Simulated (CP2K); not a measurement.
**B2Cl4 (SMILES ClB(Cl)B(Cl)Cl) at PM3**

Aim: the vertical singlet–triplet gap of B2Cl4 at PM3, from 2 runs. Input form: an ASE script.

Program for the calculation: CP2K 2026.2.

3 further runs of the same task are left out: 1 that didn't finish, 2 set aside as unsound or not needed.

## Step 1: Starting point

B2Cl4 has 6 atoms, charge 0, and is taken as a singlet. As SMILES, `ClB(Cl)B(Cl)Cl`. The coordinates come from a GFN2-xTB relaxation.

Bond lengths: Cl1–B2 1.719 Å, B2–Cl3 1.720 Å, B2–B4 1.709 Å, B4–Cl5 1.720 Å, B4–Cl6 1.719 Å. Angles: Cl1–B2–Cl3 116.7°, Cl1–B2–B4 121.7°, Cl3–B2–B4 121.6°, B2–B4–Cl5 121.6°, B2–B4–Cl6 121.7°, Cl5–B4–Cl6 116.7°.

## Step 2: Energy and forces at PM3

Contents of cp2k_ase.py:

```python
import numpy as np
from ase import Atoms
from ase.calculators.cp2k import CP2K

atoms = Atoms(['Cl', 'B', 'Cl', 'B', 'Cl', 'Cl'],
              positions=[(-1.776690, -1.364450, 0.460390),
                         (-0.197210, -0.685080, 0.470950),
                         (0.973250, -1.465630, 1.460180),
                         (0.194260, 0.690230, -0.464470),
                         (1.778970, 1.358440, -0.466490),
                         (-0.972580, 1.466490, -1.460560)])
atoms.set_cell([19.6, 18.9, 18.9])
atoms.center()
inp = """
&FORCE_EVAL
  METHOD QUICKSTEP
  &DFT
    &QS
      METHOD PM3
      EPS_DEFAULT 1.0E-10
      &SE
        &COULOMB
          CUTOFF [angstrom] 50
          RC_RANGE [angstrom] 0
        &END COULOMB
        &EXCHANGE
          CUTOFF [angstrom] 50
          RC_RANGE [angstrom] 0
        &END EXCHANGE
      &END SE
    &END QS
    &POISSON
      PERIODIC NONE
      POISSON_SOLVER ANALYTIC
    &END POISSON
    &SCF
      SCF_GUESS ATOMIC
      EPS_SCF 1.0E-06
      MAX_SCF 40
      &OT
        MINIMIZER DIIS
        PRECONDITIONER FULL_SINGLE_INVERSE
      &END OT
      &OUTER_SCF
        EPS_SCF 1.0E-06
        MAX_SCF 5
      &END OUTER_SCF
    &END SCF
    &PRINT
      &MOMENTS
        PERIODIC F
        REFERENCE COM
        MAX_MOMENT 1
      &END MOMENTS
      &MO_CUBES
        NLUMO 1
        NHOMO -1
        WRITE_CUBE F
      &END MO_CUBES
      &HIRSHFELD OFF
      &END HIRSHFELD
    &END PRINT
  &END DFT
  &SUBSYS
  &END SUBSYS
&END FORCE_EVAL
"""
cp2k = CP2K(command="cp2k.psmp -s", label="run", inp=inp, basis_set=None, basis_set_file=None, potential_file=None, pseudo_potential=None, xc=None, cutoff=None, max_scf=None, charge=None, uks=False,
            force_eval_method=None, print_level="LOW", poisson_solver=None, stress_tensor=False)
atoms.calc = cp2k
print("E / eV:", round(atoms.get_potential_energy(), 6))
forces = atoms.get_forces()
print(np.array2string(forces, precision=5, suppress_small=True))
print("largest force / (eV/A): %.4f" % np.linalg.norm(forces, axis=1).max())
```

Command:

```sh
$ OMP_NUM_THREADS=1 python cp2k_ase.py
```

What it wrote:

```text
E / eV: -1388.146737
[[ 1.41121  0.73334 -0.08197]
 [-0.08798 -0.3612   0.22266]
 [-0.98282  0.82325 -0.95324]
 [ 0.11057  0.33437 -0.25353]
 [-1.42293 -0.71902  0.10106]
 [ 0.97195 -0.81075  0.965  ]]
largest force / (eV/A): 1.5976
```

run.out:

```text
CP2K| version string:                                       CP2K version 2026.2
 CP2K| Input file name                                                   run.inp

[... 19 lines left out ...]
 *** WARNING in qs_kind_types.F:2264 :: Information provided in the input ***
[... 87 lines left out ...]
  Heat of formation [kcal/mol]:                              -146.41847802405860
[... 23 lines left out ...]
  *** SCF run converged in    14 steps ***
[... 11 lines left out ...]
  outer SCF iter =    2 RMS gradient =   0.98E-06 energy =        -51.0134561366
[... 3 lines left out ...]
 SE_DIPOLE| Moment [a.u.]           0.00497869      -0.00762018      -0.00918390
[... 3 lines left out ...]
 *** WARNING in qs_scf_post_se.F:140 :: Printing of MO cube files not ***
[... 28 lines left out ...]
 -------------------------------------------------------------------------------
```

Run time: 2.1 s. Hardware: 1 thread of Arm Neoverse N1, shared host; peak memory 0.14 GiB.

## Step 3: The triplet, same level

Contents of cp2k_ase.py:

```python
import numpy as np
from ase import Atoms
from ase.calculators.cp2k import CP2K

atoms = Atoms(['Cl', 'B', 'Cl', 'B', 'Cl', 'Cl'],
              positions=[(-1.776690, -1.364450, 0.460390),
                         (-0.197210, -0.685080, 0.470950),
                         (0.973250, -1.465630, 1.460180),
                         (0.194260, 0.690230, -0.464470),
                         (1.778970, 1.358440, -0.466490),
                         (-0.972580, 1.466490, -1.460560)])
atoms.set_cell([19.6, 18.9, 18.9])
atoms.center()
inp = """
&FORCE_EVAL
   METHOD QUICKSTEP
   &DFT
      MULTIPLICITY 3
      SPIN_POLARIZED T
      ! Quickstep
      &QS
         METHOD PM3
         EPS_DEFAULT 1.0E-10
         &SE
            &COULOMB
               CUTOFF [angstrom] 50
               RC_RANGE [angstrom] 0
            &END COULOMB
            &EXCHANGE
               CUTOFF [angstrom] 50
               RC_RANGE [angstrom] 0
            &END EXCHANGE
         &END SE
      &END QS
      ! no periodic images
      &POISSON
         PERIODIC NONE
         POISSON_SOLVER ANALYTIC
      &END POISSON
      &SCF
         SCF_GUESS ATOMIC
         EPS_SCF 1.0E-06
         MAX_SCF 40
         &OT
            MINIMIZER DIIS
            PRECONDITIONER FULL_SINGLE_INVERSE
         &END OT
         &OUTER_SCF
            EPS_SCF 1.0E-06
            MAX_SCF 10
         &END OUTER_SCF
      &END SCF
      ! extra output
      &PRINT
         &MOMENTS
            PERIODIC F
            REFERENCE COM
            MAX_MOMENT 1
         &END MOMENTS
         &MO_CUBES
            NLUMO 1
            NHOMO -1
            WRITE_CUBE F
         &END MO_CUBES
         &HIRSHFELD OFF
         &END HIRSHFELD
      &END PRINT
   &END DFT
   &SUBSYS
   &END SUBSYS
&END FORCE_EVAL
"""
cp2k = CP2K(command="cp2k.psmp -s", label="calc", inp=inp, basis_set=None, basis_set_file=None, potential_file=None, pseudo_potential=None, xc=None, cutoff=None, max_scf=None, charge=None, uks=False,
            force_eval_method=None, print_level="LOW", poisson_solver=None, stress_tensor=False)
atoms.calc = cp2k
print("E / eV:", round(atoms.get_potential_energy(), 6))
forces = atoms.get_forces()
print(np.array2string(forces, precision=5, suppress_small=True))
print("largest force / (eV/A): %.4f" % np.linalg.norm(forces, axis=1).max())
```

Command:

```sh
$ OMP_NUM_THREADS=1 python cp2k_ase.py
```

What it wrote:

```text
E / eV: -1385.725077
[[ 2.40195  1.4103  -0.27049]
 [-0.27792 -1.01714  0.65818]
 [-1.56985  1.55603 -1.71139]
 [-0.14048 -0.53653  0.33903]
 [-1.09877 -0.67243  0.16955]
 [ 0.68507 -0.74022  0.81512]]
largest force / (eV/A): 2.7985
```

calc.out:

```text
CP2K| version string:                                       CP2K version 2026.2
 CP2K| Input file name                                                  calc.inp

[... 97 lines left out ...]
  Step     Update method      Time    Convergence         Total energy    Change
[... 53 lines left out ...]
  outer SCF iter =    2 RMS gradient =   0.20E-04 energy =        -50.9243485951
[... 65 lines left out ...]
  Heat of formation [kcal/mol]:                               -90.51600985817531
[... 64 lines left out ...]
  Total energy [eV]:                                        -1385.72307986478222
[... 52 lines left out ...]
  Step     Update method      Time    Convergence         Total energy    Change
[... 51 lines left out ...]
  Heat of formation [kcal/mol]:                               -90.58415772216422
[... 9 lines left out ...]
 *** WARNING in qs_scf_post_se.F:140 :: Printing of MO cube files not ***
[... 28 lines left out ...]
 -------------------------------------------------------------------------------
```

It took 8.4 s on 1 thread of Arm Neoverse N1, shared host; peak memory 0.13 GiB.

## Step 4: Summary of results

At PM3:

```
                                        quantity            value
                           singlet: total energy     -51.01346 Eh
                          singlet: dipole moment           0.03 D
                      singlet: heat of formation  -146.4 kcal/mol
                           triplet: total energy     -50.92446 Eh
                          triplet: dipole moment           5.21 D
                      triplet: heat of formation   -90.6 kcal/mol
vertical energy of the triplet above the singlet         2.422 eV
```

In words: At this shape the triplet lies 2.42 eV (234 kJ/mol) above the singlet. The shape has a centre of inversion, so the dipole (triplet) should vanish: the solution has broken the symmetry.
